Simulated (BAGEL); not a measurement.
# CH5BFO− (SMILES CO[BH2-]F) at PBE0/cc-pVDZ (density fitting with qzvpp-jkfit)

Aim: the energy change on altering one bond length of CH5BFO− at PBE0/cc-pVDZ (density fitting with qzvpp-jkfit), from 2 runs. 

The results are computed with BAGEL 1.2.2.

6 further runs of the same task are left out: 5 that didn't finish, 1 set aside as unsound or not needed. Runs told in other sessions of the task aren't counted.

## 1. The molecule

The species is CH5BFO− (9 atoms), meant as a singlet with charge -1. As SMILES, `CO[BH2-]F`. Geometry: relaxed at GFN2-xTB. This is one conformer, not always the lowest.

Bond lengths: C1–O2 1.375 Å, O2–B3 1.492 Å, B3–F4 1.445 Å, C1–H5 1.108 Å, C1–H6 1.102 Å, C1–H7 1.103 Å, B3–H8 1.234 Å, B3–H9 1.212 Å. Some angles: C1–O2–B3 114.4°, O2–B3–F4 109.8°, O2–C1–H5 112.1°, O2–C1–H6 109.0°, O2–C1–H7 112.4°, O2–B3–H8 111.2°, O2–B3–H9 107.1°, F4–B3–H8 106.9°, F4–B3–H9 108.7°, H5–C1–H6 108.1°.

## 2. The energy at PBE0/cc-pVDZ (density fitting with qzvpp-jkfit)

Input file input.json:

```json
{ "bagel": [

{
  "title": "molecule",
  "basis": "cc-pvdz.json",
  "df_basis": "qzvpp-jkfit",
  "angstrom": true,
  "geometry": [
    { "atom": "C", "xyz": [      -0.702570,       0.883720,      -0.421190 ] },
    { "atom": "O", "xyz": [      -0.021970,       0.477570,       0.702640 ] },
    { "atom": "B", "xyz": [       0.667880,      -0.838030,       0.563600 ] },
    { "atom": "F", "xyz": [       1.697590,      -0.745800,      -0.445380 ] },
    { "atom": "H", "xyz": [      -1.503990,       0.172220,      -0.702480 ] },
    { "atom": "H", "xyz": [      -1.167310,       1.863550,      -0.225200 ] },
    { "atom": "H", "xyz": [      -0.042160,       0.986670,      -1.299070 ] },
    { "atom": "H", "xyz": [      -0.116840,      -1.717360,       0.197160 ] },
    { "atom": "H", "xyz": [       1.189360,      -1.082540,       1.629940 ] }
  ]
},

{ "title": "ks", "xc_func": "pbe0", "charge": -1 },

{ "title": "print", "file": "orbitals.molden", "orbitals": true }

]}
```

The basis set cc-pVDZ is read from a file made from the Basis Set Exchange's data (not shown).

On the command line:

```
$ BAGEL_NUM_THREADS=1 BAGEL input.json > input.out
```

Standard output:

```text
* using 1 threads per process

  ===============================================================
  ===============================================================

  *** Geometry ***

  { "atom" : "C", "xyz" : [     -1.327665,      1.669989,     -0.795934 ] },
  { "atom" : "O", "xyz" : [     -0.041517,      0.902477,      1.327797 ] },
  { "atom" : "B", "xyz" : [      1.262110,     -1.583647,      1.065050 ] },
  { "atom" : "F", "xyz" : [      3.207980,     -1.409358,     -0.841646 ] },
  { "atom" : "H", "xyz" : [     -2.842129,      0.325449,     -1.327495 ] },
  { "atom" : "H", "xyz" : [     -2.205896,      3.521599,     -0.425566 ] },
  { "atom" : "H", "xyz" : [     -0.079671,      1.864536,     -2.454887 ] },
  { "atom" : "H", "xyz" : [     -0.220796,     -3.245340,      0.372578 ] },
  { "atom" : "H", "xyz" : [      2.247565,     -2.045704,      3.080140 ] },

  Number of auxiliary basis functions:      394

  Since a DF basis is specified, we compute 2- and 3-index integrals:
    o Being stored without compression. Storage requirement is 0.021 GB

  Number of basis functions:       81
  Number of electrons      :       33

    * METHOD: MOLECULE                             0.26

  *** Kohn-Sham DFT ***

    * Removing 16467 points whose weight is below 1.00e-10
    * Grid points: 117687

  === Nuclear Repulsion ===
   120.2039782634

       - DIIS with orbital gradients will be used.

  === KS iteration (pbe0 / cc-pvdz.json) ===
      0       -212.66523385          0.12208012           0.48
      1       -193.11737926          0.15330941           0.46
      2       -208.85825651          0.15961273           0.46
      3       -233.19177498          0.09604676           0.46
      4       -233.93084542          0.11128870           0.45
      5       -240.51107717          0.02374372           0.45
      6       -240.81372644          0.01016057           0.45
      7       -240.85103322          0.00555271           0.45
      8       -240.86588160          0.00115435           0.45
      9       -240.86646978          0.00041641           0.48
     10       -240.86654950          0.00014252           0.47
     11       -240.86656307          0.00003219           0.48
     12       -240.86656367          0.00000788           0.47
     13       -240.86656370          0.00000085           0.48
     14       -240.86656370          0.00000032           0.48
     15       -240.86656370          0.00000016           0.46
     16       -240.86656370          0.00000004           0.47
     17       -240.86656370          0.00000002           0.46
     18       -240.86656370          0.00000001           0.45
    * SCF iteration converged.

    * Permanent dipole moment:
           (    0.597359,    -1.018963,     0.749243) a.u.

    * METHOD: KS                                   9.84

    * METHOD: PRINT                                0.02

  ===============================================================
```

Run time: 11 s. Hardware: 1 thread of Arm Neoverse N1, shared host; peak memory 0.43 GiB.

## 3. The distorted shape, same level

Input file input.json:

```json
{ "bagel" : [

{
  "title" : "molecule",
  "basis" : "cc-pvdz.json",
  "df_basis" : "qzvpp-jkfit",
  "angstrom" : "true",
  "geometry" : [
    { "atom" : "C", "xyz" : [      -1.119755,       1.079328,      -1.274263 ] },
    { "atom" : "O", "xyz" : [      -0.439155,       0.673178,      -0.150433 ] },
    { "atom" : "B", "xyz" : [       0.250695,      -0.642422,      -0.289473 ] },
    { "atom" : "F", "xyz" : [       1.280405,      -0.550192,      -1.298453 ] },
    { "atom" : "H", "xyz" : [      -1.921175,       0.367828,      -1.555553 ] },
    { "atom" : "H", "xyz" : [      -1.584495,       2.059158,      -1.078273 ] },
    { "atom" : "H", "xyz" : [      -0.459345,       1.182278,      -2.152143 ] },
    { "atom" : "H", "xyz" : [      -0.534025,      -1.521752,      -0.655913 ] },
    { "atom" : "H", "xyz" : [       1.189360,      -1.082540,       1.629940 ] }
  ]
},

{ "title" : "ks", "xc_func" : "pbe0", "charge" : -1 },

{ "title" : "print", "file" : "orbitals.molden", "orbitals" : "true" }

]}
```

The basis set cc-pVDZ is read from a file made from the Basis Set Exchange's data (not shown).

On the command line:

```
$ BAGEL_NUM_THREADS=1 BAGEL input.json > input.out
```

Standard output:

```text
* using 1 threads per process

  ===============================================================
  ===============================================================

  *** Geometry ***

  { "atom" : "C", "xyz" : [     -2.116030,      2.039634,     -2.408008 ] },
  { "atom" : "O", "xyz" : [     -0.829883,      1.272122,     -0.284277 ] },
  { "atom" : "B", "xyz" : [      0.473745,     -1.214002,     -0.547025 ] },
  { "atom" : "F", "xyz" : [      2.419615,     -1.039712,     -2.453721 ] },
  { "atom" : "H", "xyz" : [     -3.630495,      0.695094,     -2.939569 ] },
  { "atom" : "H", "xyz" : [     -2.994262,      3.891245,     -2.037641 ] },
  { "atom" : "H", "xyz" : [     -0.868036,      2.234182,     -4.066961 ] },
  { "atom" : "H", "xyz" : [     -1.009161,     -2.875695,     -1.239496 ] },
  { "atom" : "H", "xyz" : [      2.247565,     -2.045704,      3.080140 ] },

  Number of auxiliary basis functions:      394

  Since a DF basis is specified, we compute 2- and 3-index integrals:
    o Being stored without compression. Storage requirement is 0.021 GB

  Number of basis functions:       81
  Number of electrons      :       33

    * METHOD: MOLECULE                             0.26

  *** Kohn-Sham DFT ***

    * Removing 15613 points whose weight is below 1.00e-10
    * Grid points: 118541

  === Nuclear Repulsion ===
   117.7683403813

       - DIIS with orbital gradients will be used.

  === KS iteration (pbe0 / cc-pvdz.json) ===
      0       -212.59549064          0.12086618           0.49
      1       -190.83106224          0.14668394           0.47
      2       -208.75422794          0.15499741           0.47
      3       -232.79259845          0.09420990           0.47
      4       -230.85432061          0.10791183           0.47
      5       -240.11042729          0.02945821           0.46
      6       -240.71367527          0.01178456           0.46
      7       -240.77080185          0.00591719           0.47
      8       -240.78630984          0.00200475           0.46
      9       -240.78893469          0.00098228           0.46
     10       -240.78976393          0.00021260           0.46
     11       -240.78979069          0.00006648           0.47
     12       -240.78979318          0.00002574           0.46
     13       -240.78979359          0.00000599           0.47
     14       -240.78979361          0.00000146           0.47
     15       -240.78979361          0.00000048           0.47
     16       -240.78979361          0.00000013           0.46
     17       -240.78979361          0.00000005           0.46
     18       -240.78979361          0.00000001           0.46
    * SCF iteration converged.

    * Permanent dipole moment:
           (    1.294740,    -1.392020,     2.080083) a.u.

    * METHOD: KS                                   9.87

    * METHOD: PRINT                                0.02

  ===============================================================
```

Run time: 11 s. Hardware: 1 thread of Arm Neoverse N1, shared host; peak memory 0.43 GiB.

## 4. Results

At PBE0/cc-pVDZ (density fitting with qzvpp-jkfit):

| quantity | value |
| --- | --- |
| first shape: total energy | -240.86656 Eh |
| first shape: HOMO energy | -1.04 eV |
| first shape: LUMO energy | 6.90 eV |
| first shape: HOMO–LUMO gap (to an unbound level, set by the basis) | 7.95 eV |
| distorted shape: total energy | -240.78979 Eh |
| distorted shape: HOMO energy | -0.41 eV |
| distorted shape: LUMO energy | 5.83 eV |
| distorted shape: HOMO–LUMO gap (to an unbound level, set by the basis) | 6.24 eV |
| energy change with the B3–H9 bond stretched from 1.212 to 2.181 Å | 2.089 eV |

With the B3–H9 bond stretched from 1.212 to 2.181 Å the energy rises by 2.09 eV (202 kJ/mol). The first shape isn't relaxed at this level, so the change isn't measured from a minimum.
